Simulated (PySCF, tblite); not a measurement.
# C₆H₁₃AsSe: geometry, infrared bands and NMR shifts

Aim: predict the infrared bands and NMR shifts of C₆H₁₃AsSe (`C[Se][C@@H]1CCCC[AsH]1`).

The runs use tblite 0.8.0 and PySCF 2.14.0, with density-fitted response routines of our own; the level of theory stands in each step. All values are computed, except where a source is named. Atoms count from 0, in the outputs and in this text.

## Step 1: The starting structure

21 atoms, charge 0, multiplicity 1; geometry from: force field or distance geometry start.

Bonds of the start (Å): C0–Se1 1.94, Se1–C2 1.94, C2–C3 1.51, C3–C4 1.51, C4–C5 1.52, C5–C6 1.52, C6–As7 1.99, As7–C2 1.99, C0–H8 1.11, C0–H9 1.11, C0–H10 1.11, C2–H11 1.10, C3–H12 1.11, C3–H13 1.11, C4–H14 1.13, C4–H15 1.09, C5–H16 1.09, C5–H17 1.12, C6–H18 1.10, C6–H19 1.10, As7–H20 1.58.

## Step 2: Relaxing the molecule with GFN2-xTB

The job: settings as JSON, then the geometry in Å.

```
{"job": {"kind": "relax", "xc": "GFN2-xTB", "basis": "xTB"}, "charge": 0, "multiplicity": 1}
C      3.671300     0.671200    -0.488000
Se     1.879500     0.061100    -0.934000
C      0.712600    -0.017800     0.609000
C     -0.104900    -1.276000     0.477900
C     -1.174300    -1.196600    -0.586700
C     -2.307100    -0.376200     0.008100
C     -2.062300     1.049600    -0.445400
As    -0.428200     1.609000     0.545700
H      3.964300     1.514500    -1.143400
H      3.654700     1.019200     0.561500
H      4.350200    -0.187400    -0.662200
H      1.246900    -0.027200     1.574900
H      0.595700    -2.093600     0.216700
H     -0.645400    -1.494800     1.426700
H     -0.716700    -0.622900    -1.442400
H     -1.503200    -2.183000    -0.929700
H     -3.297200    -0.758400    -0.227100
H     -2.162700    -0.387500     1.120600
H     -1.875100     1.062000    -1.528200
H     -2.861700     1.743600    -0.158500
H     -0.945400     1.908200     2.003800
```

Command:

```
$ OMP_NUM_THREADS=1 python probes_run.py task.json out
```

This one command runs all jobs of the session in turn.

Output:

```text
step      E/eV     max force
  0    -679.22836    2.493
  1    -679.45297    1.820
  2    -679.66950    0.719
  3    -679.73907    0.638
  4    -679.80532    0.682
  5    -679.85400    0.630
  6    -679.90572    0.493
  7    -679.94361    0.404
  8    -679.98110    0.469
  9    -680.02059    0.475
 10    -680.05937    0.456
 11    -680.09371    0.413
 12    -680.12511    0.524
 13    -680.15601    0.543
 14    -680.18558    0.489
 15    -680.21092    0.511
 16    -680.23080    0.365
 17    -680.24688    0.315
 18    -680.26077    0.290
 19    -680.27146    0.225
 20    -680.27899    0.230
 21    -680.28518    0.189
 22    -680.29119    0.219
 23    -680.29691    0.191
 24    -680.30180    0.143
 25    -680.30569    0.125
 26    -680.30905    0.149
 27    -680.31228    0.172
 28    -680.31533    0.127
 29    -680.31795    0.095
 30    -680.32014    0.100
 31    -680.32213    0.099
 32    -680.32399    0.094
 33    -680.32557    0.094
 34    -680.32682    0.086
 35    -680.32802    0.078
 36    -680.32958    0.104
 37    -680.33182    0.134
 38    -680.33478    0.136
 39    -680.33836    0.141
 40    -680.34277    0.203
 41    -680.34889    0.270
 42    -680.35740    0.303
 43    -680.36632    0.265
 44    -680.37394    0.208
 45    -680.37876    0.150
 46    -680.38155    0.134
 47    -680.38433    0.162
 48    -680.38770    0.177
 49    -680.39084    0.105
 50    -680.39239    0.086
 51    -680.39360    0.064
 52    -680.39478    0.070
 53    -680.39558    0.063
 54    -680.39656    0.065
 55    -680.39751    0.077
 56    -680.39859    0.089
 57    -680.39971    0.096
 58    -680.40080    0.078
 59    -680.40184    0.064
 60    -680.40286    0.072
 61    -680.40402    0.094
 62    -680.40526    0.090
 63    -680.40665    0.082
 64    -680.40804    0.104
 65    -680.40960    0.108
 66    -680.41115    0.140
 67    -680.41285    0.123
 68    -680.41445    0.132
 69    -680.41633    0.130
 70    -680.41821    0.121
 71    -680.42075    0.112
 72    -680.42272    0.104
 73    -680.42479    0.128
 74    -680.42629    0.105
 75    -680.42821    0.091
 76    -680.42970    0.088
 77    -680.43105    0.073
 78    -680.43211    0.068
 79    -680.43320    0.057
 80    -680.43413    0.091
 81    -680.43515    0.088
 82    -680.43604    0.078
 83    -680.43740    0.072
 84    -680.43813    0.077
 85    -680.43974    0.072
 86    -680.44095    0.065
 87    -680.44208    0.070
 88    -680.44277    0.103
 89    -680.44368    0.060
 90    -680.44446    0.056
 91    -680.44491    0.039
 92    -680.44517    0.031
 93    -680.44541    0.026
 94    -680.44563    0.029
 95    -680.44589    0.037
 96    -680.44617    0.035
 97    -680.44646    0.034
 98    -680.44679    0.040
 99    -680.44721    0.051
100    -680.44778    0.062
101    -680.44847    0.060
102    -680.44910    0.049
103    -680.44963    0.046
104    -680.45024    0.053
105    -680.45113    0.064
106    -680.45211    0.063
107    -680.45288    0.058
108    -680.45322    0.043
109    -680.45342    0.042
110    -680.45368    0.042
111    -680.45410    0.041
112    -680.45455    0.040
113    -680.45500    0.042
114    -680.45540    0.038
115    -680.45574    0.042
116    -680.45605    0.041
117    -680.45634    0.042
118    -680.45660    0.046
119    -680.45684    0.036
120    -680.45706    0.035
121    -680.45724    0.035
122    -680.45744    0.034
123    -680.45764    0.031
124    -680.45782    0.031
125    -680.45796    0.025
126    -680.45807    0.021
127    -680.45817    0.021
128    -680.45825    0.019
129    -680.45831    0.016
130    -680.45835    0.013
131    -680.45839    0.015
132    -680.45845    0.020
133    -680.45854    0.024
134    -680.45865    0.025
135    -680.45875    0.021
136    -680.45887    0.026
137    -680.45902    0.029
138    -680.45919    0.026
139    -680.45931    0.020
140    -680.45938    0.016
141    -680.45943    0.012
142    -680.45946    0.012
143    -680.45949    0.011
144    -680.45951    0.007
```

Along the way: (not every step is listed)

```csv
step,energy from step 0 (eV),largest force (eV/Å)
0,0.0000,2.4930
1,-0.2246,1.8199
2,-0.4411,0.7193
3,-0.5107,0.6382
4,-0.5770,0.6817
5,-0.6256,0.6301
6,-0.6774,0.4931
7,-0.7153,0.4041
8,-0.7527,0.4693
21,-1.0568,0.1895
34,-1.0985,0.0859
47,-1.1560,0.1616
60,-1.1745,0.0723
73,-1.1964,0.1280
86,-1.2126,0.0647
99,-1.2189,0.0508
112,-1.2262,0.0401
125,-1.2296,0.0246
138,-1.2308,0.0258
139,-1.2310,0.0201
140,-1.2310,0.0157
141,-1.2311,0.0120
142,-1.2311,0.0116
143,-1.2311,0.0112
144,-1.2312,0.0073
```

Close pairs (by a distance rule), those that changed most:

```csv
bond,before (Å),after (Å),change (Å)
As7–H20,1.576,1.516,-0.060
Se1–C2,1.936,1.995,+0.059
C4–H14,1.127,1.097,-0.031
C5–H17,1.122,1.095,-0.026
C0–H8,1.107,1.087,-0.021
C0–H10,1.108,1.088,-0.020
C6–As7,1.991,1.975,-0.017
C3–H13,1.114,1.098,-0.016
```

The next job starts from the end point, and lists it.

## Step 3: Infrared spectrum with GFN2-xTB

The job: settings as JSON, then the geometry in Å.

```
{"job": {"kind": "ir", "xc": "GFN2-xTB", "basis": "xTB"}, "charge": 0, "multiplicity": 1}
C      3.231928     1.001924    -0.556929
Se     1.789461    -0.133558    -1.201542
C      0.824085    -0.230382     0.542086
C     -0.119060    -1.418290     0.574117
C     -1.244227    -1.326206    -0.451630
C     -2.222279    -0.193025    -0.157886
C     -1.590565     1.183123    -0.316208
As    -0.073073     1.515057     0.903158
H      3.856343     1.260606    -1.407795
H      2.803386     1.903106    -0.115594
H      3.816272     0.456615     0.181645
H      1.626771    -0.385773     1.275088
H      0.451299    -2.336060     0.391650
H     -0.550414    -1.488527     1.581011
H     -0.802901    -1.183817    -1.445461
H     -1.788371    -2.273803    -0.461816
H     -3.075148    -0.278599    -0.838383
H     -2.603992    -0.306162     0.862656
H     -1.214253     1.303723    -1.337856
H     -2.345079     1.960960    -0.156725
H     -0.779103     0.986032     2.135943
```

Output:

```text
mode    cm-1     km/mol
  1      51.6      3.04
  2      75.7      1.18
  3     111.3      0.58
  4     148.4      0.10
  5     160.3      0.05
  6     183.0      0.99
  7     230.2      1.23
  8     273.1      4.59
  9     350.3      1.38
 10     389.2      4.25
 11     462.6      0.56
 12     549.1     26.65
 13     574.0     15.60
 14     575.9     24.61
 15     586.0      5.78
 16     688.1     16.28
 17     736.4     43.03
 18     799.0     27.27
 19     863.9      2.05
 20     878.5     21.62
 21     891.0      6.37
 22     906.7     20.71
 23     924.8     15.26
 24     977.9      5.92
 25    1025.0     13.67
 26    1079.4      3.39
 27    1092.4      4.83
 28    1118.5      3.10
 29    1133.5     17.98
 30    1172.5      9.64
 31    1204.6      6.21
 32    1224.1      0.45
 33    1254.1      0.96
 34    1277.8      0.81
 35    1288.2      9.56
 36    1340.9      0.43
 37    1352.2      1.89
 38    1354.4      2.00
 39    1428.2      6.44
 40    1435.3      3.86
 41    1444.1      1.19
 42    1467.0      4.02
 43    1479.1      3.31
 44    1490.2      3.93
 45    1833.7    848.66
 46    2857.6     44.56
 47    2901.5     35.68
 48    2910.5     35.46
 49    2921.5     28.63
 50    2926.1     11.33
 51    2929.3     54.68
 52    2933.6    143.46
 53    2948.1     67.31
 54    2956.8     21.97
 55    2971.5     63.73
 56    2994.9     13.79
 57    3029.3     10.20
```

Which atoms move in the most intense modes:

```csv
cm⁻¹,km/mol,atoms
736,43.0,H20 80 %
1834,848.7,H20 99 %
2858,44.6,H11 92 %
2902,35.7,H13 81 %
2929,54.7,H12 75 %
2934,143.5,"H17 44 %, H14 19 %, H18 13 %, H16 11 %"
2948,67.3,"H16 66 %, H17 23 %"
2972,63.7,H15 87 %
```

## Step 4: Shielding tensors: PBE0/pcSseg-1

Settings changed since step 3:

```diff
@@ -1,2 +1,2 @@
-{"job": {"kind": "ir", "xc": "GFN2-xTB", "basis": "xTB"}, "charge": 0, "multiplicity": 1}
+{"job": {"kind": "nmr", "xc": "PBE0", "basis": "pcSseg-1"}, "charge": 0, "multiplicity": 1}
 C      3.231928     1.001924    -0.556929
```

Level: GIAO PBE0/pcSseg-1 NMR shielding, non-relativistic, gas phase.

Output:

```text
coarse grid: 77880 points
cycle   1  E = -4872.4608829761  dE = -1.118e+00  |g| = 1.007e+00  |ddm| = 4.336e+00
cycle   2  E = -4872.4452579465  dE =  1.563e-02  |g| = 7.764e-01  |ddm| = 8.768e-01
cycle   3  E = -4872.5141621104  dE = -6.890e-02  |g| = 2.137e-01  |ddm| = 6.895e-01
cycle   4  E = -4872.5240897727  dE = -9.928e-03  |g| = 6.048e-02  |ddm| = 2.464e-01
cycle   5  E = -4872.5249123854  dE = -8.226e-04  |g| = 1.628e-02  |ddm| = 6.345e-02
cycle   6  E = -4872.5249812794  dE = -6.889e-05  |g| = 3.345e-03  |ddm| = 1.824e-02
cycle   7  E = -4872.5249836671  dE = -2.388e-06  |g| = 1.056e-03  |ddm| = 4.061e-03
final grid: 163232 points
cycle   8  E = -4872.5251196279  dE = -4.203e-08  |g| = 1.485e-03  |ddm| = 4.730e-03
cycle   9  E = -4872.5251189109  dE =  7.170e-07  |g| = 2.231e-03  |ddm| = 3.633e-03
cycle  10  E = -4872.5251201793  dE = -1.268e-06  |g| = 2.176e-04  |ddm| = 2.251e-03
cycle  11  E = -4872.5251201902  dE = -1.092e-08  |g| = 2.742e-05  |ddm| = 2.246e-04
cycle  12  E = -4872.5251201904  dE = -1.410e-10  |g| = 1.299e-05  |ddm| = 4.090e-05
converged SCF energy = -4872.5251201904

GIAO shielding tensors (ppm)
atom      isotropic    diamagn.    paramagn.     s11        s22        s33       span
  0 C      170.152     247.972     -77.820    152.855    169.800    187.800     34.945
  1 Se    1650.170    2999.999   -1349.829   1276.206   1493.480   2180.823    904.617
  2 C      136.094     247.874    -111.781    105.744    138.453    164.084     58.340
  3 C      144.214     244.761    -100.546    126.971    145.759    159.914     32.943
  4 C      157.311     246.702     -89.391    150.523    160.239    161.170     10.647
  5 C      151.444     245.980     -94.536    141.964    151.608    160.759     18.795
  6 C      164.394     246.634     -82.240    149.376    168.045    175.761     26.386
  7 As    1477.248    2874.019   -1396.771   1387.849   1455.221   1588.673    200.824
  8 H       29.960      28.104       1.856     23.924     26.144     39.811     15.887
  9 H       29.254      30.089      -0.835     22.081     29.566     36.116     14.035
 10 H       29.498      29.220       0.278     23.449     26.585     38.459     15.010
 11 H       28.545      33.143      -4.598     23.754     27.583     34.298     10.544
 12 H       29.057      30.243      -1.187     23.868     27.592     35.710     11.842
 13 H       29.440      30.765      -1.326     26.140     26.641     35.537      9.397
 14 H       30.075      30.673      -0.598     25.312     31.647     33.266      7.954
 15 H       30.022      29.406       0.616     24.349     27.855     37.863     13.514
 16 H       29.428      28.363       1.065     24.019     27.194     37.072     13.053
 17 H       30.098      30.134      -0.036     26.542     27.952     35.800      9.258
 18 H       29.593      29.725      -0.132     25.802     28.440     34.537      8.735
 19 H       30.019      29.116       0.903     24.096     27.689     38.273     14.177
 20 H       27.799      30.704      -2.905     22.000     23.286     38.112     16.111
```

Run time: 2 min. Hardware: 1 thread of Arm Neoverse N1, shared host; peak memory 1.2 GiB.

Shifts follow as δ = σ(reference) − σ, with reference shieldings (ppm) from runs at the same level and on the same kind of geometry: 1H TMS 31.72, 13C TMS 186.9, 77Se Me2Se 1758, 75As AsH3 1989. The references are single molecules in the gas phase. Shifts against hydride references such as AlH4− lie on their own scale. Atoms listed in one row are averaged.

```csv
atoms,environment,σ (ppm),δ (ppm)
C2,sp3 CH bonded to As and Se,136.1,50.8
C3,sp3 CH2 in a ring,144.2,42.7
C5,sp3 CH2 in a ring,151.4,35.5
C4,sp3 CH2 in a ring,157.3,29.6
C6,sp3 CH2 bonded to As,164.4,22.5
C0,methyl carbon bonded to Se,170.2,16.8
H20,"hydrogen on an arsenic bonded to 2 C, in a 6-membered ring",27.80,3.92
H11,hydrogen on an sp3 CH bonded to As and Se,28.55,3.17
H12,hydrogen on an sp3 CH2 in a ring,29.06,2.66
H16,hydrogen on an sp3 CH2 in a ring,29.43,2.29
H13,hydrogen on an sp3 CH2 in a ring,29.44,2.28
"H8, H9, H10",hydrogen on a methyl carbon bonded to Se,29.57,2.15
H18,hydrogen on an sp3 CH2 bonded to As,29.59,2.12
H19,hydrogen on an sp3 CH2 bonded to As,30.02,1.70
H15,hydrogen on an sp3 CH2 in a ring,30.02,1.69
H14,hydrogen on an sp3 CH2 in a ring,30.08,1.64
H17,hydrogen on an sp3 CH2 in a ring,30.10,1.62
Se1,selenium bonded to 2 C,1650,108
As7,"arsenic bonded to 2 C, H, in a 6-membered ring",1477,511
```

The run also stored atomic charges by several schemes (e):

```csv
atoms,Mulliken,IAO,Hirshfeld,ESP fit
C0,-0.33,-0.54,-0.14,-0.30
Se1,-0.10,0.11,0.04,-0.12
C2,-0.49,-0.38,-0.09,-0.22
C3,-0.12,-0.25,-0.08,-0.30
C4,-0.23,-0.25,-0.07,0.14
C5,-0.21,-0.25,-0.07,-0.15
C6,-0.35,-0.43,-0.12,0.05
As7,0.18,0.34,0.16,-0.19
```

Mayer bond orders: C0–Se1 1.03, Se1–C2 0.97, C2–C3 1.00, C3–C4 1.03, C4–C5 1.04, C5–C6 1.01, C6–As7 1.00, As7–C2 0.91.

Ring of atoms C2, C3, C4, C5, C6, As7: NICS(0) -1.0, NICS(1) -1.5, NICS(1)zz 4.6 ppm (means of both faces).

## Step 5: Results

| quantity | value |
| --- | --- |
| strongest single infrared mode (GFN2-xTB) | 1834 cm⁻¹, 849 km/mol |
| zero-point energy (GFN2-xTB) | 107.5 kcal/mol |
| 13C shifts against TMS (PBE0/pcSseg-1) | 50.8, 42.7, 35.5, 29.6, 22.5, 16.8 ppm |
| 1H shifts against TMS (PBE0/pcSseg-1, means over atoms taken as alike) | 3.92, 3.17, 2.66, 2.29, 2.28, 2.15, 2.12, 1.70, 1.69, 1.64, 1.62 ppm |
| 77Se shifts against Me2Se (PBE0/pcSseg-1) | 108 ppm |
| 75As shifts against AsH3 (PBE0/pcSseg-1) | 511 ppm |

What this shows: Over 144 steps the energy fell by 1.231 eV; of the close pairs, As7–H20 changed most, 1.576 to 1.516 Å. No mode is imaginary among the 57: a minimum at this level. The strongest single mode, at 1834 cm⁻¹, moves mainly H20. Unscaled tight-binding wavenumbers are off by several per cent, some by more. Its intensities can rank the bands wrongly. At PBE0/pcSseg-1: The widest tensor belongs to Se1: span 905 ppm, with a paramagnetic part of -1350 ppm. Spin-orbit coupling is left out, which matters for shieldings and couplings at and beside the heavy atoms.
